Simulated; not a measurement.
# Cd2TeO: how the settings move a single-point run

How sensitive is a single-point run of Cd2TeO to its settings? A reference run comes first, then five runs with altered input. The cell is built on a prototype (ordering on wurtzite) and needn't be the phase found in nature.

Program: an electronic-structure code. Level of theory: reference: DFT, r2SCAN, plane waves, PAW. These are calculated values, not measurements.

1 further run of the same task is left out (it didn't finish). Runs told in other sessions of the task aren't counted.

## (1) Starting point

It takes space group P3m1 (No. 156, trigonal). Conventional cell: a = 4.036 Å, b = 4.036 Å, c = 6.931 Å, α = 90.00°, β = 90.00°, γ = 120.00°. O (site symmetry 3m) is surrounded by 4 Cd at 2.15 to 2.37 Å. Te (site symmetry 3m) is surrounded by 4 Cd at 2.75 to 2.86 Å. Cd (site symmetry 3m) has 1 O at 2.15 Å and 3 Te at 2.75 Å in its first shell of neighbours. Cd (site symmetry 3m) is surrounded by 3 O at 2.37 Å and 1 Te at 2.86 Å.

As a file:

```cif
data_structure
_symmetry_space_group_name_H-M 'P 1'
_symmetry_Int_Tables_number 1
_cell_length_a 4.0363
_cell_length_b 4.0363
_cell_length_c 6.9310
_cell_angle_alpha 90.000
_cell_angle_beta 90.000
_cell_angle_gamma 120.000
_cell_volume 97.79
loop_
_atom_site_label
_atom_site_type_symbol
_atom_site_fract_x
_atom_site_fract_y
_atom_site_fract_z
_atom_site_occupancy
O1 O 0.66667 0.33333 0.00472 1
Te1 Te 0.33333 0.66667 0.48198 1
Cd1 Cd 0.66667 0.33333 0.69383 1
Cd2 Cd 0.33333 0.66667 0.06947 1
```

## (2) Baseline

File input.yaml:

```yaml
crystal:
  lattice:
    - [4.0362731979, 0.0, 0.0]
    - [-2.018136599, 3.4955151259, 0.0]
    - [0.0, 0.0, 6.9309604415]
  atoms:
    - { symbol: O, position: [0.6666666667, 0.3333333333, 0.004722565] }
    - { symbol: Te, position: [0.3333333333, 0.6666666667, 0.4819767948] }
    - { symbol: Cd, position: [0.6666666667, 0.3333333333, 0.6938280355] }
    - { symbol: Cd, position: [0.3333333333, 0.6666666667, 0.0694726047] }
kpoints:
  mp_grid: { grid: [6, 6, 4] }
hamiltonian:
  xc: r2scan
scf:
  occupations: { method: fermi_dirac, width: 0.02 }
  n_extra_bands: 5
output:
  forces: true
  stress: true
  eigenvalues: true
```

The run is started by

```
$ dft run input.yaml --threads 4 --pin off --max-ram 3686MiB --backend cpu --events-out ev --progress --plain --runs-dir out
```

The program printed, shortened:

```text
Warning: RAYON_NUM_THREADS=4 ignored (pool sized by the plan → 4); use --threads N
scf.n_extra_bands = 5 over 31 filled bands (N_el = 62.0): the run solves 36 bands
[...]
Pseudopotentials: kind: paw
Pseudopotential: O, paw, valence charge 6, recommended cutoff 500 eV (meta_gga), O.paw
Pseudopotential: Te, paw, valence charge 16, recommended cutoff 500 eV (meta_gga), Te.paw
Pseudopotential: Cd, paw, valence charge 20, recommended cutoff 500 eV (meta_gga), Cd.paw
Functional definition: r2SCAN
[...]
Crystal: 4 atoms, lattice volume = 97.788 Å³
Basis set: ecut = 500 eV, 2515 PW (Γ), exchange–correlation on 120×120×216 points (64 copies of the dense FFT grid, shifted against one another)
Bands: 36, of which v1, the nominal top of the filled ones, is band 31 counted from 1 (30 counted from 0)
Symmetry: 6 space group operations
Space group: P3m1 (ITA 156), of the structure as read, at distance tolerance 4.6e-5 Å
k-points: 24 of 144 (time reversal used)
[...]
SCF iter   1: F=—  HF=-24099.575524 eV  |F-HF|=—  |Δ(HF+E_count)|=         —  Δρ=7.15e-3  dr2=4.72e-2  dr2_τ=5.57e-2  ethr=1.77e-3  ⟨swp⟩=6.6  Hψ=3411  notcnv=0
[...]
SCF iter   7: F=-24099.600570 eV  HF=-24099.600570 eV  |F-HF|=5.97e-9  |Δ(HF+E_count)|=   4.08e-7  Δρ=1.04e-5  dr2=9.78e-8  dr2_τ=8.69e-9  ethr=1.61e-10  ⟨swp⟩=8.2  Hψ=4340  notcnv=0
[...]
SCF converged after 7 iterations
Free energy (F): -24099.600570 eV
[...]
E sigma→0 (E₀):  -24099.600033 eV
Entropy (-TS):   -0.001074 eV (-0.269 meV/atom)
Fermi energy:    8.974736 eV
[...]
--- Forces (eV/Å), atoms counted from 1 ---
  atom   1  O      0.00000000     0.00000000    -0.00253416
  atom   2  Te     0.00000000     0.00000000    -0.00194364
  atom   3  Cd     0.00000000     0.00000000     0.00365364
  atom   4  Cd     0.00000000     0.00000000     0.00091139
[...]
--- Stress (GPa, compression-positive) ---
        0.000856       0.000000      -0.000000
        0.000000       0.000856       0.000000
       -0.000000       0.000000      -0.014355
  P = ⅓ Tr σ = -0.0042 GPa (-0.042 kbar)
--- Band table (eV; the first three rows and the last of 24) ---
[...]
```

Wall time 9.7 s (4 threads of Arm Neoverse N1, shared host); peak memory 0.57 GiB.

## (3) Changing settings: occupations.method gaussian, occupations.width 0.5

input.yaml: that of step 2 with these lines changed.

```diff
@@ -15,3 +15,3 @@
 scf:
-  occupations: { method: fermi_dirac, width: 0.02 }
+  occupations: { method: gaussian, width: 0.5 }
   n_extra_bands: 5
```

The run is started by

```
$ dft run input.yaml --threads 4 --pin off --max-ram 3686MiB --backend cpu --events-out ev --progress --plain --runs-dir out
```

The program printed, shortened:

```text
Warning: RAYON_NUM_THREADS=4 ignored (pool sized by the plan → 4); use --threads N
scf.n_extra_bands = 5 over 31 filled bands (N_el = 62.0): the run solves 36 bands
[...]
Pseudopotentials: kind: paw
Pseudopotential: O, paw, valence charge 6, recommended cutoff 500 eV (meta_gga), O.paw
Pseudopotential: Te, paw, valence charge 16, recommended cutoff 500 eV (meta_gga), Te.paw
Pseudopotential: Cd, paw, valence charge 20, recommended cutoff 500 eV (meta_gga), Cd.paw
Functional definition: r2SCAN
[...]
Crystal: 4 atoms, lattice volume = 97.788 Å³
Basis set: ecut = 500 eV, 2515 PW (Γ), exchange–correlation on 120×120×216 points (64 copies of the dense FFT grid, shifted against one another)
Bands: 36, of which v1, the nominal top of the filled ones, is band 31 counted from 1 (30 counted from 0)
Symmetry: 6 space group operations
Space group: P3m1 (ITA 156), of the structure as read, at distance tolerance 4.6e-5 Å
[...]
SCF iter   1: F=—  HF=-24099.621113 eV  |F-HF|=—  |Δ(HF+E_count)|=         —  Δρ=7.27e-3  dr2=5.14e-2  dr2_τ=5.68e-2  ethr=1.77e-3  ⟨swp⟩=5.4  Hψ=3085  notcnv=0
[...]
SCF iter   7: F=-24099.646243 eV  HF=-24099.646243 eV  |F-HF|=1.51e-9  |Δ(HF+E_count)|=   8.12e-8  Δρ=5.25e-6  dr2=2.32e-8  dr2_τ=1.91e-9  ethr=1.61e-10  ⟨swp⟩=7.1  Hψ=4048  notcnv=0
[...]
SCF converged after 7 iterations
Free energy (F): -24099.646243 eV
[...]
E sigma→0 (E₀):  -24099.601310 eV
Entropy (-TS):   -0.089867 eV (-22.467 meV/atom)
Fermi energy:    9.079658 eV
[...]
--- Forces (eV/Å), atoms counted from 1 ---
  atom   1  O      0.00000000     0.00000000    -0.01656324
  atom   2  Te    -0.00000000     0.00000000    -0.04243407
  atom   3  Cd     0.00000000     0.00000000     0.11675984
  atom   4  Cd    -0.00000000     0.00000000    -0.05780251
[...]
--- Stress (GPa, compression-positive) ---
       -0.103076       0.000000      -0.000000
        0.000000      -0.103076       0.000000
       -0.000000       0.000000       0.381565
  P = ⅓ Tr σ = 0.0585 GPa (0.585 kbar)
--- Band table (eV; the first three rows and the last of 24) ---
[...]
```

It took 9.4 s on 4 threads of Arm Neoverse N1, shared host; peak memory 0.57 GiB.

Changing the smearing moves the energy by -0.3 meV/atom (σ→0 values), and the largest force goes from 0.00 to 0.12 eV/Å.

## (4) Changed: ecutwfc 250

input.yaml: that of step 2 with these lines changed.

```diff
@@ -21 +21,3 @@
   eigenvalues: true
+basis:
+  ecutwfc: 250
```

The run is started by

```
$ dft run input.yaml --threads 4 --pin off --max-ram 3686MiB --backend cpu --events-out ev --progress --plain --runs-dir out
```

The program printed, shortened:

```text
Warning: basis.ecutwfc = 250 eV is below the records' recommended 500 eV, and the density's cutoff is lower with it unless basis.ecutrho_ratio is high enough to keep the records' density cutoff: compare with a run at a higher cutoff
Warning: RAYON_NUM_THREADS=4 ignored (pool sized by the plan → 4); use --threads N
scf.n_extra_bands = 5 over 31 filled bands (N_el = 62.0): the run solves 36 bands
[...]
Pseudopotentials: kind: paw
Pseudopotential: O, paw, valence charge 6, recommended cutoff 500 eV (meta_gga), O.paw
Pseudopotential: Te, paw, valence charge 16, recommended cutoff 500 eV (meta_gga), Te.paw
Pseudopotential: Cd, paw, valence charge 20, recommended cutoff 500 eV (meta_gga), Cd.paw
Functional definition: r2SCAN
[...]
Crystal: 4 atoms, lattice volume = 97.788 Å³
Basis set: ecut = 250 eV, 893 PW (Γ), exchange–correlation on 96×96×144 points (64 copies of the dense FFT grid, shifted against one another)
[...]
Space group: P3m1 (ITA 156), of the structure as read, at distance tolerance 4.6e-5 Å
k-points: 24 of 144 (time reversal used)
[...]
SCF iter   1: F=—  HF=-24093.841107 eV  |F-HF|=—  |Δ(HF+E_count)|=         —  Δρ=3.53e-2  dr2=3.91e-1  dr2_τ=1.74e-1  ethr=1.77e-3  ⟨swp⟩=6.1  Hψ=3222  notcnv=0
[...]
SCF iter   8: F=-24093.798367 eV  HF=-24093.798367 eV  |F-HF|=3.05e-8  |Δ(HF+E_count)|=   5.21e-7  Δρ=1.17e-5  dr2=9.22e-8  dr2_τ=8.06e-9  ethr=1.61e-10  ⟨swp⟩=6.6  Hψ=3532  notcnv=0
[...]
SCF converged after 8 iterations
Free energy (F): -24093.798367 eV
[...]
E sigma→0 (E₀):  -24093.797815 eV
Entropy (-TS):   -0.001105 eV (-0.276 meV/atom)
Fermi energy:    8.967972 eV
[...]
--- Forces (eV/Å), atoms counted from 1 ---
  atom   1  O     -0.00000000     0.00000000    -0.13796434
  atom   2  Te     0.00000000     0.00000000    -0.00848496
  atom   3  Cd     0.00000000     0.00000000     0.23146809
  atom   4  Cd     0.00000000     0.00000000    -0.08197009
[...]
--- Stress (GPa, compression-positive) ---
       -0.009795       0.000000      -0.000000
        0.000000      -0.009795       0.000000
       -0.000000       0.000000      -0.453524
  P = ⅓ Tr σ = -0.1577 GPa (-1.577 kbar)
--- Band table (eV; the first three rows and the last of 24) ---
[...]
```

Wall time 3.8 s (4 threads of Arm Neoverse N1, shared host); peak memory 0.4 GiB.

Changing the cutoff moves the energy by +1.45 eV/atom, and the largest force goes from 0.00 to 0.23 eV/Å. The lower cutoff gives the higher energy: the smaller basis describes the state less well. The log warns that the cutoff is under what these potentials recommend, so the shift is basis error. Cost: 8 SCF cycles against 7, 3.8 s against 9.7 s.

## (5) Changing settings: mp_grid.grid [2, 2, 2]

input.yaml: that of step 2 with these lines changed.

```diff
@@ -11,3 +11,3 @@
 kpoints:
-  mp_grid: { grid: [6, 6, 4] }
+  mp_grid: { grid: [2, 2, 2] }
 hamiltonian:
```

The run is started by

```
$ dft run input.yaml --threads 4 --pin off --max-ram 3686MiB --backend cpu --events-out ev --progress --plain --runs-dir out
```

The program printed, shortened:

```text
Warning: RAYON_NUM_THREADS=4 ignored (pool sized by the plan → 4); use --threads N
scf.n_extra_bands = 5 over 31 filled bands (N_el = 62.0): the run solves 36 bands
[...]
Pseudopotentials: kind: paw
Pseudopotential: O, paw, valence charge 6, recommended cutoff 500 eV (meta_gga), O.paw
Pseudopotential: Te, paw, valence charge 16, recommended cutoff 500 eV (meta_gga), Te.paw
Pseudopotential: Cd, paw, valence charge 20, recommended cutoff 500 eV (meta_gga), Cd.paw
Functional definition: r2SCAN
[...]
Crystal: 4 atoms, lattice volume = 97.788 Å³
Basis set: ecut = 500 eV, 2515 PW (Γ), exchange–correlation on 120×120×216 points (64 copies of the dense FFT grid, shifted against one another)
Bands: 36, of which v1, the nominal top of the filled ones, is band 31 counted from 1 (30 counted from 0)
Symmetry: 6 space group operations
Space group: P3m1 (ITA 156), of the structure as read, at distance tolerance 4.6e-5 Å
k-points: 4 of 8
[...]
SCF iter   1: F=—  HF=-24098.683018 eV  |F-HF|=—  |Δ(HF+E_count)|=         —  Δρ=1.10e-2  dr2=1.57e-1  dr2_τ=7.01e-2  ethr=1.77e-3  ⟨swp⟩=7.0  Hψ=574  notcnv=0
[...]
SCF iter  10: F=-24098.706828 eV  HF=-24098.706828 eV  |F-HF|=3.51e-9  |Δ(HF+E_count)|=   7.53e-8  Δρ=5.27e-6  dr2=2.70e-8  dr2_τ=2.04e-9  ethr=1.61e-10  ⟨swp⟩=9.0  Hψ=653  notcnv=0
[...]
SCF converged after 10 iterations
Free energy (F): -24098.706828 eV
[...]
E sigma→0 (E₀):  -24098.701765 eV
Entropy (-TS):   -0.010126 eV (-2.531 meV/atom)
Fermi energy:    9.201429 eV
[...]
--- Forces (eV/Å), atoms counted from 1 ---
  atom   1  O     -0.00000000     0.00000000    -0.15187253
  atom   2  Te    -0.00000000     0.00000000    -0.17695908
  atom   3  Cd     0.00000000     0.00000000     0.41412246
  atom   4  Cd    -0.00000000     0.00000000    -0.08527310
[...]
--- Stress (GPa, compression-positive) ---
        3.391444       0.000000      -0.000000
        0.000000       3.391444       0.000000
       -0.000000       0.000000      -0.502991
  P = ⅓ Tr σ = 2.0933 GPa (20.933 kbar)
--- Band table (eV) ---
[...]
```

Wall time 3.1 s (4 threads of Arm Neoverse N1, shared host); peak memory 0.55 GiB.

Changing the k-point mesh moves the energy by +223.4 meV/atom, and the pressure goes from 0.0 to 2.1 GPa and the largest force goes from 0.00 to 0.41 eV/Å. The energy is not variational in the mesh, so the sign tells nothing. Cost: 10 SCF cycles against 7, 3.1 s against 9.7 s.

## (6) Variant: mp_grid.grid [5, 5, 5]

input.yaml: that of step 2 with these lines changed.

```diff
@@ -11,3 +11,3 @@
 kpoints:
-  mp_grid: { grid: [6, 6, 4] }
+  mp_grid: { grid: [5, 5, 5] }
 hamiltonian:
```

The run is started by

```
$ dft run input.yaml --threads 4 --pin off --max-ram 3686MiB --backend cpu --events-out ev --progress --plain --runs-dir out
```

The program printed, shortened:

```text
Warning: RAYON_NUM_THREADS=4 ignored (pool sized by the plan → 4); use --threads N
scf.n_extra_bands = 5 over 31 filled bands (N_el = 62.0): the run solves 36 bands
[...]
Pseudopotentials: kind: paw
Pseudopotential: O, paw, valence charge 6, recommended cutoff 500 eV (meta_gga), O.paw
Pseudopotential: Te, paw, valence charge 16, recommended cutoff 500 eV (meta_gga), Te.paw
Pseudopotential: Cd, paw, valence charge 20, recommended cutoff 500 eV (meta_gga), Cd.paw
Functional definition: r2SCAN
[...]
Crystal: 4 atoms, lattice volume = 97.788 Å³
Basis set: ecut = 500 eV, 2515 PW (Γ), exchange–correlation on 120×120×216 points (64 copies of the dense FFT grid, shifted against one another)
Bands: 36, of which v1, the nominal top of the filled ones, is band 31 counted from 1 (30 counted from 0)
Symmetry: 6 space group operations
Space group: P3m1 (ITA 156), of the structure as read, at distance tolerance 4.6e-5 Å
[...]
SCF iter   1: F=—  HF=-24099.565543 eV  |F-HF|=—  |Δ(HF+E_count)|=         —  Δρ=7.30e-3  dr2=4.98e-2  dr2_τ=5.67e-2  ethr=1.77e-3  ⟨swp⟩=6.7  Hψ=2706  notcnv=0
[...]
SCF iter   7: F=-24099.590764 eV  HF=-24099.590764 eV  |F-HF|=3.50e-8  |Δ(HF+E_count)|=   4.01e-8  Δρ=7.10e-6  dr2=5.80e-8  dr2_τ=4.90e-9  ethr=1.61e-10  ⟨swp⟩=9.5  Hψ=3191  notcnv=0
[...]
SCF converged after 7 iterations
Free energy (F): -24099.590764 eV
[...]
E sigma→0 (E₀):  -24099.590192 eV
Entropy (-TS):   -0.001145 eV (-0.286 meV/atom)
Fermi energy:    9.182171 eV
[...]
--- Forces (eV/Å), atoms counted from 1 ---
  atom   1  O      0.00000000     0.00000000    -0.01149878
  atom   2  Te     0.00000000     0.00000000    -0.01278111
  atom   3  Cd     0.00000000     0.00000000     0.05646891
  atom   4  Cd     0.00000000     0.00000000    -0.03236290
[...]
--- Stress (GPa, compression-positive) ---
       -0.063843       0.000000      -0.000000
        0.000000      -0.063843       0.000000
       -0.000000       0.000000       0.124614
  P = ⅓ Tr σ = -0.0010 GPa (-0.010 kbar)
--- Band table (eV; the first three rows and the last of 19) ---
[...]
```

It took 7.9 s on 4 threads of Arm Neoverse N1, shared host; peak memory 0.56 GiB.

Changing the k-point mesh moves the energy by +2.5 meV/atom, and the largest force goes from 0.00 to 0.06 eV/Å. The energy is not variational in the mesh, so the sign tells nothing.

## (7) Variant: ecutrho_ratio 8

input.yaml: that of step 2 with these lines changed.

```diff
@@ -17,2 +17,3 @@
   n_extra_bands: 5
+  max_iter: 68
 output:
@@ -21 +22,3 @@
   eigenvalues: true
+basis:
+  ecutrho_ratio: 8
```

The run is started by

```
$ dft run input.yaml --threads 4 --pin off --max-ram 3686MiB --backend cpu --events-out ev --progress --plain --runs-dir out
```

The program printed, shortened:

```text
Warning: RAYON_NUM_THREADS=4 ignored (pool sized by the plan → 4); use --threads N
scf.n_extra_bands = 5 over 31 filled bands (N_el = 62.0): the run solves 36 bands
[...]
Pseudopotentials: kind: paw
Pseudopotential: O, paw, valence charge 6, recommended cutoff 500 eV (meta_gga), O.paw
Pseudopotential: Te, paw, valence charge 16, recommended cutoff 500 eV (meta_gga), Te.paw
Pseudopotential: Cd, paw, valence charge 20, recommended cutoff 500 eV (meta_gga), Cd.paw
Functional definition: r2SCAN
[...]
Crystal: 4 atoms, lattice volume = 97.788 Å³
Basis set: ecut = 500 eV, 2515 PW (Γ), exchange–correlation on 180×180×288 points (64 copies of the dense FFT grid, shifted against one another)
Bands: 36, of which v1, the nominal top of the filled ones, is band 31 counted from 1 (30 counted from 0)
Symmetry: 6 space group operations
Space group: P3m1 (ITA 156), of the structure as read, at distance tolerance 4.6e-5 Å
[...]
SCF iter   1: F=—  HF=-24099.575545 eV  |F-HF|=—  |Δ(HF+E_count)|=         —  Δρ=7.15e-3  dr2=4.72e-2  dr2_τ=5.57e-2  ethr=1.77e-3  ⟨swp⟩=6.6  Hψ=3411  notcnv=0
[...]
SCF iter   8: F=-24099.600570 eV  HF=-24099.600570 eV  |F-HF|=8.73e-10  |Δ(HF+E_count)|=   3.02e-8  Δρ=2.93e-6  dr2=7.75e-9  dr2_τ=5.89e-10  ethr=1.61e-10  ⟨swp⟩=9.3  Hψ=3450  notcnv=0
[...]
SCF converged after 8 iterations
Free energy (F): -24099.600570 eV
[...]
E sigma→0 (E₀):  -24099.600033 eV
Entropy (-TS):   -0.001074 eV (-0.269 meV/atom)
Fermi energy:    8.974783 eV
[...]
--- Forces (eV/Å), atoms counted from 1 ---
  atom   1  O      0.00000000     0.00000000    -0.00273869
  atom   2  Te     0.00000000     0.00000000    -0.00205201
  atom   3  Cd     0.00000000     0.00000000     0.00353162
  atom   4  Cd     0.00000000     0.00000000     0.00120477
[...]
--- Stress (GPa, compression-positive) ---
        0.000790       0.000000      -0.000000
        0.000000       0.000790       0.000000
       -0.000000       0.000000      -0.014820
  P = ⅓ Tr σ = -0.0044 GPa (-0.044 kbar)
--- Band table (eV; the first three rows and the last of 24) ---
[...]
```

It took 12 s on 4 threads of Arm Neoverse N1, shared host; peak memory 1 GiB.

Changing the numerical grids hardly moves the energy: 0.0 meV/atom.

## (8) All runs together

| run | ending | energy change | pressure (GPa) | gap (eV) | force (eV/Å) | cycles | time |
| --- | --- | --- | --- | --- | --- | --- | --- |
| reference | converged | 0 | 0.0 | 0.00 | 0.00 | 7 | 9.7 s |
| 1: occupations.method gaussian, occupations.width 0.5 | converged | -0.3 meV/atom (σ→0) | 0.1 | 0.00 | 0.12 | 7 | 9.4 s |
| 2: ecutwfc 250 | converged | +1.45 eV/atom | -0.2 | 0.00 | 0.23 | 8 | 3.8 s |
| 3: mp_grid.grid [2, 2, 2] | converged | +223.4 meV/atom | 2.1 | 0.00 | 0.41 | 10 | 3.1 s |
| 4: mp_grid.grid [5, 5, 5] | converged | +2.5 meV/atom | 0.0 | 0.00 | 0.06 | 7 | 7.9 s |
| 5: ecutrho_ratio 8 | converged | 0.0 meV/atom | 0.0 | 0.00 | 0.00 | 8 | 12 s |

Residual by cycle in the longest SCF loop of each run; runs are numbered as in the table. The quantity is the density residual dr2, in eV.

| cycle | reference | run 1 | run 2 | run 3 | run 4 | run 5 |
| --- | --- | --- | --- | --- | --- | --- |
| 1 | 0.0472 | 0.0514 | 0.391 | 0.157 | 0.0498 | 0.0472 |
| 2 | 0.144 | 0.0479 | 0.863 | 0.067 | 0.0494 | 0.144 |
| 3 | 0.0247 | 0.00256 | 0.174 | 0.0135 | 0.0131 | 0.0248 |
| 4 | 9.9e-4 | 9.0e-5 | 0.00336 | 0.00306 | 9.0e-4 | 1.0e-3 |
| 5 | 2.4e-5 | 3.1e-6 | 1.8e-4 | 0.00218 | 2.1e-5 | 2.4e-5 |
| 6 | 2.4e-6 | 2.9e-7 | 1.6e-5 | 5.5e-4 | 5.5e-7 | 2.3e-6 |
| 7 | 9.8e-8 | 2.3e-8 | 1.7e-6 | 5.4e-5 | 5.8e-8 | 1.0e-7 |
| 8 | - | - | 9.2e-8 | 5.3e-6 | - | 7.7e-9 |
| 9 | - | - | - | 3.1e-7 | - | - |
| 10 | - | - | - | 2.7e-8 | - | - |

What this shows: Semilocal functionals close small gaps, and spin-orbit coupling, left out here, moves these band edges, so the missing gap need not be the real solid's. Run 2 ran under the cutoff that the potentials recommend, as the log warns, so basis error is mixed into its values, and swamps them where the cutoff is far short. Of the variants the dearest is «ecutrho_ratio 8» (12 s), the cheapest «mp_grid.grid [2, 2, 2]» (3.1 s), on a shared host.
